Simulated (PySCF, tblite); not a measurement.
# CH4Ge: diradical character, part 3 of 3

tblite 0.8.0 and PySCF 2.14.0. Atoms count from 0. Earlier steps stand in the parts before.

## (15) Diradical character: TPSS/def2-TZVP, geometry of multiplicity 1

Job settings and geometry (Å):

```
{"job": {"kind": "bs", "xc": "TPSS", "basis": "def2-TZVP", "rks": true, "grid": 2}, "charge": 0, "high_spin_multiplicity": 3}
C      1.301031    -0.352923    -0.226078
Ge    -0.532753     0.043325     0.022565
H      2.361850    -0.127278    -0.104346
H     -0.944033    -0.225882     1.485913
H     -1.365320    -0.856646    -0.906965
H     -0.814630     1.523483    -0.314239
```

Level: TPSS/def2-TZVP high-spin, broken-symmetry and restricted single points, gas phase.

Log:

```text
high-spin state, multiplicity 3
final grid: 45736 points
cycle   1  E = -2117.3618917186  dE = -2.180e-02  |g| = 2.219e-01  |ddm| = 2.792e-01
cycle   2  E = -2117.3586644589  dE =  3.227e-03  |g| = 2.714e-01  |ddm| = 1.816e-01
cycle   3  E = -2117.3678381128  dE = -9.174e-03  |g| = 1.680e-02  |ddm| = 1.013e-01
cycle   4  E = -2117.3679735311  dE = -1.354e-04  |g| = 2.677e-03  |ddm| = 1.909e-02
cycle   5  E = -2117.3679775654  dE = -4.034e-06  |g| = 1.547e-03  |ddm| = 3.620e-03
cycle   6  E = -2117.3679790691  dE = -1.504e-06  |g| = 5.470e-04  |ddm| = 2.149e-03
cycle   7  E = -2117.3679792660  dE = -1.969e-07  |g| = 1.170e-04  |ddm| = 5.634e-04
cycle   8  E = -2117.3679792754  dE = -9.429e-09  |g| = 2.094e-05  |ddm| = 1.578e-04
converged SCF energy = -2117.3679792754

broken-symmetry state, M_S = 0, start: spins of the second site flipped
final grid: 45736 points
cycle   1  E = -2117.3489054001  dE = -4.914e-03  |g| = 1.385e-02  |ddm| = 7.189e-02
cycle   2  E = -2117.3489612873  dE = -5.589e-05  |g| = 1.103e-02  |ddm| = 2.438e-02
cycle   3  E = -2117.3490235882  dE = -6.230e-05  |g| = 4.437e-03  |ddm| = 1.391e-02
cycle   4  E = -2117.3490369630  dE = -1.337e-05  |g| = 1.650e-03  |ddm| = 6.081e-03
cycle   5  E = -2117.3490398651  dE = -2.902e-06  |g| = 6.315e-04  |ddm| = 2.157e-03
cycle   6  E = -2117.3490408926  dE = -1.027e-06  |g| = 5.410e-04  |ddm| = 1.219e-03
cycle   7  E = -2117.3490423209  dE = -1.428e-06  |g| = 5.404e-04  |ddm| = 1.708e-03
cycle   8  E = -2117.3490412159  dE =  1.105e-06  |g| = 5.375e-04  |ddm| = 1.312e-03
cycle   9  E = -2117.3490252554  dE =  1.596e-05  |g| = 4.828e-04  |ddm| = 2.044e-02
cycle  10  E = -2117.3489984440  dE =  2.681e-05  |g| = 7.793e-04  |ddm| = 4.487e-02
cycle  11  E = -2117.3489980537  dE =  3.903e-07  |g| = 9.467e-04  |ddm| = 4.588e-04
cycle  12  E = -2117.3489819705  dE =  1.608e-05  |g| = 1.423e-03  |ddm| = 5.671e-02
cycle  13  E = -2117.3489818315  dE =  1.390e-07  |g| = 1.312e-03  |ddm| = 2.125e-02
cycle  14  E = -2117.3489829087  dE = -1.077e-06  |g| = 1.147e-03  |ddm| = 9.376e-03
cycle  15  E = -2117.3489848722  dE = -1.964e-06  |g| = 5.577e-04  |ddm| = 8.941e-03
cycle  16  E = -2117.3489827438  dE =  2.128e-06  |g| = 5.533e-04  |ddm| = 2.166e-02
cycle  17  E = -2117.3489829107  dE = -1.669e-07  |g| = 7.185e-05  |ddm| = 2.796e-03
cycle  18  E = -2117.3489829005  dE =  1.019e-08  |g| = 7.477e-05  |ddm| = 1.638e-03
cycle  19  E = -2117.3489829044  dE = -3.917e-09  |g| = 1.613e-05  |ddm| = 1.887e-04
converged SCF energy = -2117.3489829044

<S^2> high spin = 2.0111, broken symmetry = 1.0054
E(HS) - E(BS) = -4169.22 cm-1
J_noodleman = 4169.22 cm-1
J_unprojected = 2084.61 cm-1
J_yamaguchi = 4145.63 cm-1

restricted closed-shell singlet
final grid: 45736 points
cycle   1  E = -2117.2768083764  dE =  2.617e-02  |g| = 2.142e-01  |ddm| = 1.406e+00
cycle   2  E = -2117.2889781484  dE = -1.217e-02  |g| = 2.552e-01  |ddm| = 1.467e+00
cycle   3  E = -2117.3084850707  dE = -1.951e-02  |g| = 8.638e-02  |ddm| = 2.730e-01
cycle   4  E = -2117.3074358389  dE =  1.049e-03  |g| = 8.630e-02  |ddm| = 2.671e-01
cycle   5  E = -2117.2917046206  dE =  1.573e-02  |g| = 1.390e-01  |ddm| = 1.238e+00
cycle   6  E = -2117.3051815580  dE = -1.348e-02  |g| = 7.501e-02  |ddm| = 6.463e-01
cycle   7  E = -2117.2943637617  dE =  1.082e-02  |g| = 1.229e-01  |ddm| = 1.378e+00
cycle   8  E = -2117.3104055098  dE = -1.604e-02  |g| = 2.467e-02  |ddm| = 1.161e+00
cycle   9  E = -2117.2862975093  dE =  2.411e-02  |g| = 1.464e-01  |ddm| = 1.331e+00
cycle  10  E = -2117.2859274359  dE =  3.701e-04  |g| = 1.477e-01  |ddm| = 5.780e-02
cycle  11  E = -2117.2857421954  dE =  1.852e-04  |g| = 1.461e-01  |ddm| = 3.798e-01
cycle  12  E = -2117.3031921263  dE = -1.745e-02  |g| = 8.748e-02  |ddm| = 1.219e+00
cycle  13  E = -2117.2958092139  dE =  7.383e-03  |g| = 1.207e-01  |ddm| = 4.381e-01
cycle  14  E = -2117.3105239838  dE = -1.471e-02  |g| = 1.664e-02  |ddm| = 1.080e+00
cycle  15  E = -2117.2852520688  dE =  2.527e-02  |g| = 1.504e-01  |ddm| = 1.409e+00
cycle  16  E = -2117.2851725939  dE =  7.947e-05  |g| = 1.513e-01  |ddm| = 1.540e-02
cycle  17  E = -2117.2856789939  dE = -5.064e-04  |g| = 1.457e-01  |ddm| = 1.152e-01
cycle  18  E = -2117.2858311474  dE = -1.522e-04  |g| = 1.447e-01  |ddm| = 1.250e-01
cycle  19  E = -2117.3101546997  dE = -2.432e-02  |g| = 2.859e-02  |ddm| = 1.412e+00
cycle  20  E = -2117.2863686711  dE =  2.379e-02  |g| = 1.419e-01  |ddm| = 1.398e+00
cycle  21  E = -2117.3100692775  dE = -2.370e-02  |g| = 3.289e-02  |ddm| = 1.398e+00
cycle  22  E = -2117.3099373338  dE =  1.319e-04  |g| = 2.990e-02  |ddm| = 4.891e-02
cycle  23  E = -2117.3097469622  dE =  1.904e-04  |g| = 5.525e-02  |ddm| = 2.319e-01
cycle  24  E = -2117.2851101525  dE =  2.464e-02  |g| = 1.563e-01  |ddm| = 1.354e+00
cycle  25  E = -2117.2848754517  dE =  2.347e-04  |g| = 1.583e-01  |ddm| = 8.577e-03
cycle  26  E = -2117.2861677495  dE = -1.292e-03  |g| = 1.492e-01  |ddm| = 8.290e-02
cycle  27  E = -2117.2858097755  dE =  3.580e-04  |g| = 1.528e-01  |ddm| = 4.043e-03
cycle  28  E = -2117.3087511186  dE = -2.294e-02  |g| = 6.608e-02  |ddm| = 1.398e+00
cycle  29  E = -2117.2869747946  dE =  2.178e-02  |g| = 1.423e-01  |ddm| = 1.392e+00
cycle  30  E = -2117.3089933231  dE = -2.202e-02  |g| = 4.793e-02  |ddm| = 1.400e+00
cycle  31  E = -2117.3104314605  dE = -1.438e-03  |g| = 2.568e-02  |ddm| = 2.771e-01
cycle  32  E = -2117.2858515792  dE =  2.458e-02  |g| = 1.476e-01  |ddm| = 1.373e+00
cycle  33  E = -2117.2867952395  dE = -9.437e-04  |g| = 1.430e-01  |ddm| = 1.139e-01
cycle  34  E = -2117.2858020381  dE =  9.932e-04  |g| = 1.443e-01  |ddm| = 2.913e-01
cycle  35  E = -2117.2854954953  dE =  3.065e-04  |g| = 1.474e-01  |ddm| = 3.556e-02
SCF not converged, last energy = -2117.2854954953
restart with level shift 0.3
final grid: 45736 points
cycle   1  E = -2117.3093318356  dE = -6.356e-03  |g| = 3.868e-02  |ddm| = 1.513e-01
cycle   2  E = -2117.3102117707  dE = -8.799e-04  |g| = 1.802e-02  |ddm| = 5.608e-02
cycle   3  E = -2117.3104780679  dE = -2.663e-04  |g| = 8.227e-03  |ddm| = 3.447e-02
cycle   4  E = -2117.3105551227  dE = -7.705e-05  |g| = 5.040e-03  |ddm| = 1.706e-02
cycle   5  E = -2117.3105824100  dE = -2.729e-05  |g| = 2.973e-03  |ddm| = 9.643e-03
cycle   6  E = -2117.3105930346  dE = -1.062e-05  |g| = 1.692e-03  |ddm| = 6.127e-03
cycle   7  E = -2117.3105974941  dE = -4.459e-06  |g| = 1.062e-03  |ddm| = 3.939e-03
cycle   8  E = -2117.3105997294  dE = -2.235e-06  |g| = 7.691e-04  |ddm| = 2.562e-03
cycle   9  E = -2117.3106010699  dE = -1.340e-06  |g| = 6.422e-04  |ddm| = 1.822e-03
cycle  10  E = -2117.3106020786  dE = -1.009e-06  |g| = 5.573e-04  |ddm| = 1.435e-03
...
cycle  60  E = -2117.3106122239  dE = -1.868e-07  |g| = 1.732e-04  |ddm| = 5.474e-04
cycle  61  E = -2117.3106122921  dE = -6.823e-08  |g| = 1.778e-04  |ddm| = 3.291e-04
cycle  62  E = -2117.3106123313  dE = -3.917e-08  |g| = 2.902e-04  |ddm| = 2.847e-04
cycle  63  E = -2117.3106123821  dE = -5.080e-08  |g| = 2.863e-04  |ddm| = 2.649e-04
cycle  64  E = -2117.3106123624  dE =  1.966e-08  |g| = 5.153e-04  |ddm| = 2.534e-04
cycle  65  E = -2117.3106124587  dE = -9.624e-08  |g| = 2.823e-04  |ddm| = 2.939e-04
cycle  66  E = -2117.3106124664  dE = -7.713e-09  |g| = 4.220e-04  |ddm| = 2.107e-04
cycle  67  E = -2117.3106125393  dE = -7.298e-08  |g| = 2.680e-04  |ddm| = 2.674e-04
cycle  68  E = -2117.3106126153  dE = -7.590e-08  |g| = 1.754e-04  |ddm| = 4.137e-04
cycle  69  E = -2117.3106126643  dE = -4.905e-08  |g| = 1.218e-04  |ddm| = 2.840e-04
cycle  70  E = -2117.3106126957  dE = -3.135e-08  |g| = 1.856e-04  |ddm| = 2.451e-04
SCF not converged, last energy = -2117.3106126957
```

Run time: 71 s. Hardware: 1 thread of Arm Neoverse V1, shared host; peak memory 0.39 GiB.

The closed-shell SCF did not converge, so its energy is left aside; the high-spin and broken-symmetry states did.

Key values:

| quantity | value |
| --- | --- |
| J (Yamaguchi) | 4146 cm⁻¹ |
| low less high spin, projected | 23.8 kcal/mol |

## (16) Diradical character: LC-wPBE/def2-TZVP, geometry of multiplicity 1

Job settings and geometry (Å):

```
{"job": {"kind": "bs", "xc": "LC-wPBE", "basis": "def2-TZVP", "rks": true, "grid": 1}, "charge": 0, "high_spin_multiplicity": 3}
C      1.301031    -0.352923    -0.226078
Ge    -0.532753     0.043325     0.022565
H      2.361850    -0.127278    -0.104346
H     -0.944033    -0.225882     1.485913
H     -1.365320    -0.856646    -0.906965
H     -0.814630     1.523483    -0.314239
```

With the program's defaults for keys left out, this is: LC-wPBE/def2-TZVP high-spin, broken-symmetry and restricted single points, gas phase.

Log:

```text
high-spin state, multiplicity 3
final grid: 22488 points
cycle   1  E = -2117.0768214754  dE = -1.982e-02  |g| = 1.836e-01  |ddm| = 1.891e-01
cycle   2  E = -2117.0772195646  dE = -3.981e-04  |g| = 1.763e-01  |ddm| = 1.417e-01
cycle   3  E = -2117.0809906608  dE = -3.771e-03  |g| = 1.030e-02  |ddm| = 6.277e-02
cycle   4  E = -2117.0810469600  dE = -5.630e-05  |g| = 2.454e-03  |ddm| = 1.023e-02
cycle   5  E = -2117.0810542713  dE = -7.311e-06  |g| = 8.452e-04  |ddm| = 3.766e-03
cycle   6  E = -2117.0810555610  dE = -1.290e-06  |g| = 3.113e-04  |ddm| = 1.800e-03
cycle   7  E = -2117.0810557027  dE = -1.417e-07  |g| = 9.792e-05  |ddm| = 5.922e-04
cycle   8  E = -2117.0810557246  dE = -2.193e-08  |g| = 2.828e-05  |ddm| = 3.092e-04
cycle   9  E = -2117.0810557266  dE = -2.008e-09  |g| = 9.819e-06  |ddm| = 1.010e-04
converged SCF energy = -2117.0810557266

broken-symmetry state, M_S = 0, start: spins of the second site flipped
final grid: 22488 points
cycle   1  E = -2117.0621990675  dE = -4.495e-03  |g| = 2.092e-02  |ddm| = 4.691e-02
cycle   2  E = -2117.0625490241  dE = -3.500e-04  |g| = 6.286e-03  |ddm| = 1.619e-02
cycle   3  E = -2117.0625982838  dE = -4.926e-05  |g| = 2.664e-03  |ddm| = 9.011e-03
cycle   4  E = -2117.0626062197  dE = -7.936e-06  |g| = 1.063e-03  |ddm| = 2.790e-03
cycle   5  E = -2117.0626113797  dE = -5.160e-06  |g| = 6.927e-04  |ddm| = 3.227e-03
cycle   6  E = -2117.0626125927  dE = -1.213e-06  |g| = 4.141e-04  |ddm| = 1.174e-03
cycle   7  E = -2117.0626138536  dE = -1.261e-06  |g| = 3.143e-04  |ddm| = 1.426e-03
cycle   8  E = -2117.0626146421  dE = -7.886e-07  |g| = 2.996e-04  |ddm| = 9.833e-04
cycle   9  E = -2117.0626152533  dE = -6.112e-07  |g| = 2.987e-04  |ddm| = 7.892e-04
cycle  10  E = -2117.0626154591  dE = -2.058e-07  |g| = 2.992e-04  |ddm| = 2.731e-04
cycle  11  E = -2117.0626124497  dE =  3.009e-06  |g| = 2.921e-04  |ddm| = 3.801e-03
cycle  12  E = -2117.0625927886  dE =  1.966e-05  |g| = 2.942e-04  |ddm| = 2.804e-02
cycle  13  E = -2117.0625919847  dE =  8.039e-07  |g| = 2.826e-04  |ddm| = 1.357e-03
cycle  14  E = -2117.0625790462  dE =  1.294e-05  |g| = 3.666e-04  |ddm| = 2.503e-02
cycle  15  E = -2117.0625714503  dE =  7.596e-06  |g| = 2.308e-04  |ddm| = 2.094e-02
cycle  16  E = -2117.0625648094  dE =  6.641e-06  |g| = 7.361e-04  |ddm| = 3.731e-02
cycle  17  E = -2117.0625645354  dE =  2.740e-07  |g| = 1.019e-03  |ddm| = 1.297e-03
cycle  18  E = -2117.0625653365  dE = -8.011e-07  |g| = 5.385e-04  |ddm| = 6.208e-03
cycle  19  E = -2117.0625655463  dE = -2.098e-07  |g| = 2.178e-04  |ddm| = 8.085e-04
cycle  20  E = -2117.0625655843  dE = -3.802e-08  |g| = 4.822e-05  |ddm| = 6.457e-04
cycle  21  E = -2117.0625655867  dE = -2.365e-09  |g| = 3.750e-06  |ddm| = 2.234e-04
converged SCF energy = -2117.0625655867

<S^2> high spin = 2.0114, broken symmetry = 1.0061
E(HS) - E(BS) = -4058.12 cm-1
J_noodleman = 4058.12 cm-1
J_unprojected = 2029.06 cm-1
J_yamaguchi = 4036.90 cm-1

restricted closed-shell singlet
final grid: 22488 points
cycle   1  E = -2117.0207177442  dE = -6.335e-03  |g| = 3.647e-02  |ddm| = 1.619e-01
cycle   2  E = -2117.0212357980  dE = -5.181e-04  |g| = 1.517e-02  |ddm| = 4.317e-02
cycle   3  E = -2117.0213342923  dE = -9.849e-05  |g| = 6.269e-03  |ddm| = 2.001e-02
cycle   4  E = -2117.0213595509  dE = -2.526e-05  |g| = 2.568e-03  |ddm| = 1.007e-02
cycle   5  E = -2117.0213623467  dE = -2.796e-06  |g| = 1.000e-03  |ddm| = 3.416e-03
cycle   6  E = -2117.0213628539  dE = -5.073e-07  |g| = 3.050e-04  |ddm| = 1.363e-03
cycle   7  E = -2117.0213631295  dE = -2.756e-07  |g| = 2.530e-04  |ddm| = 9.240e-04
cycle   8  E = -2117.0213627579  dE =  3.716e-07  |g| = 2.363e-04  |ddm| = 9.506e-04
cycle   9  E = -2117.0213636435  dE = -8.857e-07  |g| = 1.911e-04  |ddm| = 3.113e-03
cycle  10  E = -2117.0213643292  dE = -6.857e-07  |g| = 6.505e-05  |ddm| = 8.699e-03
cycle  11  E = -2117.0213644567  dE = -1.275e-07  |g| = 1.167e-05  |ddm| = 3.115e-03
cycle  12  E = -2117.0213644580  dE = -1.321e-09  |g| = 4.288e-06  |ddm| = 3.321e-04
converged SCF energy = -2117.0213644580
```

Wall time 16 s (1 thread of Arm Neoverse V1, shared host); peak memory 0.39 GiB.

From this job:

| quantity | value |
| --- | --- |
| J (Yamaguchi) | 4037 cm⁻¹ |
| low less high spin, projected | 23.2 kcal/mol |
| closed shell less high spin (no spin gap: the broken-symmetry state lies far lower) | 37.5 kcal/mol |

## (17) Diradical character: CASSCF and SC-NEVPT2/LANL2DZ (2,2), geometry of multiplicity 1

Job settings and geometry (Å):

```
{"job": {"kind": "cas", "basis": "LANL2DZ", "active": "natural", "max": 8, "x2c": false, "orbitals": "low"}, "charge": 0, "high_spin_multiplicity": 3}
C      1.301031    -0.352923    -0.226078
Ge    -0.532753     0.043325     0.022565
H      2.361850    -0.127278    -0.104346
H     -0.944033    -0.225882     1.485913
H     -1.365320    -0.856646    -0.906965
H     -0.814630     1.523483    -0.314239
```

Level: CASSCF and SC-NEVPT2/LANL2DZ spin states, gas phase.

Log:

```text
start orbitals: natural orbitals of the high-spin HF determinant (converged)
active space: 2 electrons in 2 orbitals, 6 closed; orbitals optimised for multiplicities 1
macro   0  E = -43.6393407594  dE =  0.000e+00  |g| = 9.274e-02
macro   1  E = -43.6420415597  dE = -2.701e-03  |g| = 4.673e-02
macro   2  E = -43.6427107250  dE = -6.692e-04  |g| = 9.376e-03
macro   3  E = -43.6427317035  dE = -2.098e-05  |g| = 3.068e-03
macro   4  E = -43.6427353132  dE = -3.610e-06  |g| = 9.729e-04
macro   5  E = -43.6427357650  dE = -4.519e-07  |g| = 5.156e-04
macro   6  E = -43.6427358666  dE = -1.015e-07  |g| = 1.524e-04
macro   7  E = -43.6427358730  dE = -6.430e-09  |g| = 4.487e-05
CASSCF converged, mean energy = -43.6427358730
2S+1 = 3  root 0  E(CAS) = -43.69451803  E(NEVPT2) = -43.80171844  occupations 1.000 1.000
2S+1 = 1  root 0  E(CAS) = -43.64273587  E(NEVPT2) = -43.74541480  occupations 1.336 0.664
2S+1 = 1  root 1  E(CAS) = -43.64039136  E(NEVPT2) = -43.74287219  occupations 1.018 0.982
2S+1 = 1  root 2  E(CAS) = -43.58525660  E(NEVPT2) = -43.70108825  occupations 1.337 0.663
D(spin-spin) = 0.6978 cm-1, E/D = 0.013
```

Run time: 0.4 s. Hardware: 1 thread of Arm Neoverse V1, shared host; peak memory 0.39 GiB.

J and the spin gap of this run are not to be taken as properties: the orbitals were optimised for multiplicity 1 alone, so the other state lies too high.

## (18) Diradical character: CASSCF and SC-NEVPT2/def2-TZVP (2,2), geometry of multiplicity 1

Job settings and geometry (Å):

```
{"job": {"kind": "cas", "basis": "def2-TZVP", "active": "magnetic", "fc": false}, "charge": 0, "high_spin_multiplicity": 3}
C      1.301031    -0.352923    -0.226078
Ge    -0.532753     0.043325     0.022565
H      2.361850    -0.127278    -0.104346
H     -0.944033    -0.225882     1.485913
H     -1.365320    -0.856646    -0.906965
H     -0.814630     1.523483    -0.314239
```

Method: CASSCF and SC-NEVPT2/def2-TZVP spin states, gas phase.

Log:

```text
start orbitals: natural orbitals of the high-spin HF determinant (converged)
active space: 2 electrons in 2 orbitals, 20 closed; orbitals optimised for multiplicities 3 1
macro   0  E = -2115.4366142347  dE =  0.000e+00  |g| = 1.191e-01
macro   1  E = -2115.4387721577  dE = -2.158e-03  |g| = 3.445e-02
macro   2  E = -2115.4390338919  dE = -2.617e-04  |g| = 1.056e-02
macro   3  E = -2115.4390500746  dE = -1.618e-05  |g| = 4.285e-03
macro   4  E = -2115.4390523727  dE = -2.298e-06  |g| = 1.733e-03
macro   5  E = -2115.4390524599  dE = -8.721e-08  |g| = 9.818e-04
macro   6  E = -2115.4390524805  dE = -2.067e-08  |g| = 7.746e-05
CASSCF converged, mean energy = -2115.4390524805
2S+1 = 3  root 0  E(CAS) = -2115.46321144  E(NEVPT2) = -2115.99906437  occupations 1.000 1.000
2S+1 = 1  root 0  E(CAS) = -2115.41489353  E(NEVPT2) = -2115.95484236  occupations 1.393 0.607
2S+1 = 1  root 1  E(CAS) = -2115.40209435  E(NEVPT2) = -2115.95150497  occupations 1.032 0.968
2S+1 = 1  root 2  E(CAS) = -2115.34839702  E(NEVPT2) = -2115.90212555  occupations 1.394 0.606
D(spin-spin) = 0.6968 cm-1, E/D = 0.030
D(spin-orbit) = 0.0447 cm-1, D(total) = 0.7361 cm-1, E/D = 0.031
```

Run time: 4.1 s. Hardware: 1 thread of Arm Neoverse V1, shared host; peak memory 0.39 GiB.

From this job:

| quantity | value |
| --- | --- |
| J (CASSCF) | 5302 cm⁻¹ |
| J (NEVPT2) | 4853 cm⁻¹ |
| low less high spin (NEVPT2) | 27.7 kcal/mol |
| diradical index y0 | 0.61 |
| zero-field D | 0.736 cm⁻¹ |

## (19) The levels compared

J for H = −2J S1·S2; the gap is low spin less high spin (projected; unprojected where the broken-symmetry state collapsed; or NEVPT2):

| step | level | geometry | J (cm⁻¹) | gap (kcal/mol) | time |
| --- | --- | --- | --- | --- | --- |
| 5 | CASSCF and SC-NEVPT2/def2-TZVP (2,2) | geometry of multiplicity 3 | 4713 | 27.0 | 3.8 s |
| 7 | HF/def2-TZVP | geometry of multiplicity 3 | 6131 | 35.5 | 2.6 s |
| 8 | TPSS/def2-TZVP | geometry of multiplicity 3 | 4181 | 24.0 | 29 s |
| 9 | LC-wPBE/def2-TZVP | geometry of multiplicity 3 | 4092 | 23.5 | 18 s |
| 11 | CASSCF and SC-NEVPT2/def2-TZVP (2,2) | geometry of multiplicity 3 | 4719 | 27.0 | 4.1 s |
| 12 | CASSCF and SC-NEVPT2/def2-TZVP (2,2) | geometry of multiplicity 1 | 4848 | 27.7 | 3.7 s |
| 14 | HF/def2-TZVP | geometry of multiplicity 1 | 6044 | 35.0 | 2.6 s |
| 15 | TPSS/def2-TZVP | geometry of multiplicity 1 | 4146 | 23.8 | 71 s |
| 16 | LC-wPBE/def2-TZVP | geometry of multiplicity 1 | 4037 | 23.2 | 16 s |
| 18 | CASSCF and SC-NEVPT2/def2-TZVP (2,2) | geometry of multiplicity 1 | 4853 | 27.7 | 4.1 s |

CASSCF times leave out a start SCF that an earlier step had already made.

## (20) Results

What follows sums up all 3 parts.

| quantity | value |
| --- | --- |
| J (CASSCF) (step 5, CASSCF and SC-NEVPT2/def2-TZVP (2,2), geometry of multiplicity 3) | 5204 cm⁻¹ |
| J (NEVPT2) (step 5, CASSCF and SC-NEVPT2/def2-TZVP (2,2), geometry of multiplicity 3) | 4713 cm⁻¹ |
| low less high spin (NEVPT2) (step 5, CASSCF and SC-NEVPT2/def2-TZVP (2,2), geometry of multiplicity 3) | 27.0 kcal/mol |
| diradical index y0 (step 5, CASSCF and SC-NEVPT2/def2-TZVP (2,2), geometry of multiplicity 3) | 0.51 |
| J (geometry of multiplicity 3) | 4092 (LC-wPBE/def2-TZVP) to 6131 cm⁻¹ (HF/def2-TZVP) |
| J (geometry of multiplicity 1) | 4037 (LC-wPBE/def2-TZVP) to 6044 cm⁻¹ (HF/def2-TZVP) |
| relaxed multiplicity 1 less 3 (PBE0-D3(BJ)/def2-SVP, unprojected, ⟨S²⟩ 1.00 and 2.01) | 12.5 kcal/mol |

In words: Step 6 is set aside for J and the spin gap: the orbitals were optimised for multiplicity 3 alone, so the other state lies too high. Step 10 is set aside for J and the spin gap: the orbitals were optimised for multiplicity 1 alone, so the other state lies too high. The spin gap (geometry of multiplicity 3) runs from 23.5 to 35.5 kcal/mol over the levels; with a spread this wide they need not describe the same pair of states. The levels (geometry of multiplicity 3) with a meaningful J put the high-spin state lower (ferromagnetic coupling), from 4092 to 6131 cm⁻¹. The spin gap (geometry of multiplicity 1) runs from 23.2 to 35.0 kcal/mol over the levels; with a spread this wide they need not describe the same pair of states. The levels (geometry of multiplicity 1) with a meaningful J put the high-spin state lower (ferromagnetic coupling), from 4037 to 6044 cm⁻¹.
